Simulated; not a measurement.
# Be2PtF: one candidate structure

Aim: relax Be2PtF from this start, chalcopyrite type (I-42d, No. 122), and see where it ends.

Program: an electronic-structure code. Level of theory: DFT PBE, scalar-relativistic, plane waves, PAW. These are calculated values, not measurements.

3 further runs of the same task are left out: 1 that didn't finish, 2 set aside as unsound or not needed. Runs told in other sessions of the task aren't counted.

### 1 Starting point

The structure is tetragonal, space group I-42d (No. 122). Conventional cell: a = 4.517 Å, b = 4.517 Å, c = 8.902 Å, α = 90.00°, β = 90.00°, γ = 90.00°. Be (site symmetry 2) is surrounded by 2 F at 1.93 Å and 2 Pt at 1.97 Å. Pt (site symmetry -4) is surrounded by 4 Be at 1.97 Å. Around F (site symmetry -4) lie 4 Be at 1.93 Å.

As a file:

```cif
data_structure
_symmetry_space_group_name_H-M 'P 1'
_symmetry_Int_Tables_number 1
_cell_length_a 5.4786
_cell_length_b 5.4786
_cell_length_c 5.4786
_cell_angle_alpha 131.304
_cell_angle_beta 131.304
_cell_angle_gamma 71.331
_cell_volume 90.83
loop_
_atom_site_label
_atom_site_type_symbol
_atom_site_fract_x
_atom_site_fract_y
_atom_site_fract_z
_atom_site_occupancy
Be1 Be 0.37500 0.38240 0.50740 1
Be2 Be 0.61760 0.12500 0.99260 1
Be3 Be 0.87500 0.86760 0.49260 1
Be4 Be 0.13240 0.62500 0.00740 1
Pt1 Pt 0.00000 0.00000 0.00000 1
Pt2 Pt 0.75000 0.25000 0.50000 1
F1 F 0.50000 0.50000 0.00000 1
F2 F 0.25000 0.75000 0.50000 1
```

### 2 Probe: one point at the start

File input.yaml:

```yaml
crystal:
  lattice:
    - [-2.2586914373, 2.2586914373, 4.4509733831]
    - [2.2586914373, -2.2586914373, 4.4509733831]
    - [2.2586914373, 2.2586914373, -4.4509733831]
  atoms:
    - { symbol: Be, position: [0.375, 0.3824, 0.5074] }
    - { symbol: Be, position: [0.6176, 0.125, 0.9926] }
    - { symbol: Be, position: [0.875, 0.8676, 0.4926] }
    - { symbol: Be, position: [0.1324, 0.625, 0.0074] }
    - { symbol: Pt, position: [0.0, 0.0, 0.0] }
    - { symbol: Pt, position: [0.75, 0.25, 0.5] }
    - { symbol: F, position: [0.5, 0.5, 0.0] }
    - { symbol: F, position: [0.25, 0.75, 0.5] }
basis:
  ecutwfc: 420
kpoints:
  mp_grid: { grid: [6, 6, 6] }
hamiltonian:
  xc: pbe
scf:
  occupations: { method: gaussian, width: 0.1 }
  lower_state_search: "off"
output:
  forces: true
  stress: true
  eigenvalues: true
```

On the command line:

```bash
$ dft run input.yaml --threads 1 --pin off --max-ram 2560MiB --backend cpu --events-out ev --progress --plain --runs-dir out
```

Output, shortened:

```text
Warning: RAYON_NUM_THREADS=1 ignored (pool sized by the plan → 1); use --threads N
[...]
Pseudopotentials: kind: paw
Pseudopotential: Be, paw, valence charge 2, recommended cutoff 420 eV (normal), Be.paw
Pseudopotential: Pt, paw, valence charge 18, recommended cutoff 420 eV (normal), Pt.paw
Pseudopotential: F, paw, valence charge 7, recommended cutoff 420 eV (normal), F.paw
Functional definition: PBE
[...]
Crystal: 8 atoms, lattice volume = 90.830 Å³
Basis set: ecut = 420 eV, 1775 PW (Γ), exchange–correlation on 80×80×80 points (8 copies of the dense FFT grid, shifted against one another)
Bands: 37, of which v1, the nominal top of the filled ones, is band 29 counted from 1 (28 counted from 0)
Symmetry: 8 space group operations
[...]
Entropy (-TS):   -0.006419 eV (-0.802 meV/atom)
Fermi energy:    11.566278 eV
[...]
--- Forces (eV/Å), atoms counted from 1 ---
  atom   1  Be     3.89289160     0.00000000    -0.00000000
  atom   2  Be    -0.00000000    -3.89289160     0.00000000
  atom   3  Be    -3.89289160    -0.00000000     0.00000000
  atom   4  Be    -0.00000000     3.89289160    -0.00000000
  atom   5  Pt    -0.00000000    -0.00000000    -0.00000000
  atom   6  Pt    -0.00000000     0.00000000    -0.00000000
  atom   7  F      0.00000000     0.00000000     0.00000000
  atom   8  F      0.00000000    -0.00000000     0.00000000
[...]
--- Stress (GPa, compression-positive) ---
       27.757732       0.000000       0.000000
       -0.000000      27.757732      -0.000000
        0.000000       0.000000      23.841929
  P = ⅓ Tr σ = 26.4525 GPa (264.525 kbar)
--- Band table (eV; the first three rows and the last of 30) ---
[...]
```

Run time: 8.6 s. Hardware: 1 thread of Arm Neoverse V2, shared host; peak memory 0.36 GiB.

Read-out: pressure 26.5 GPa, largest force 3.89 eV/Å, gap on this mesh none (metal). Stress or forces are large, so a loose relaxation on a coarse mesh comes first.

[end of part 1 of 3]
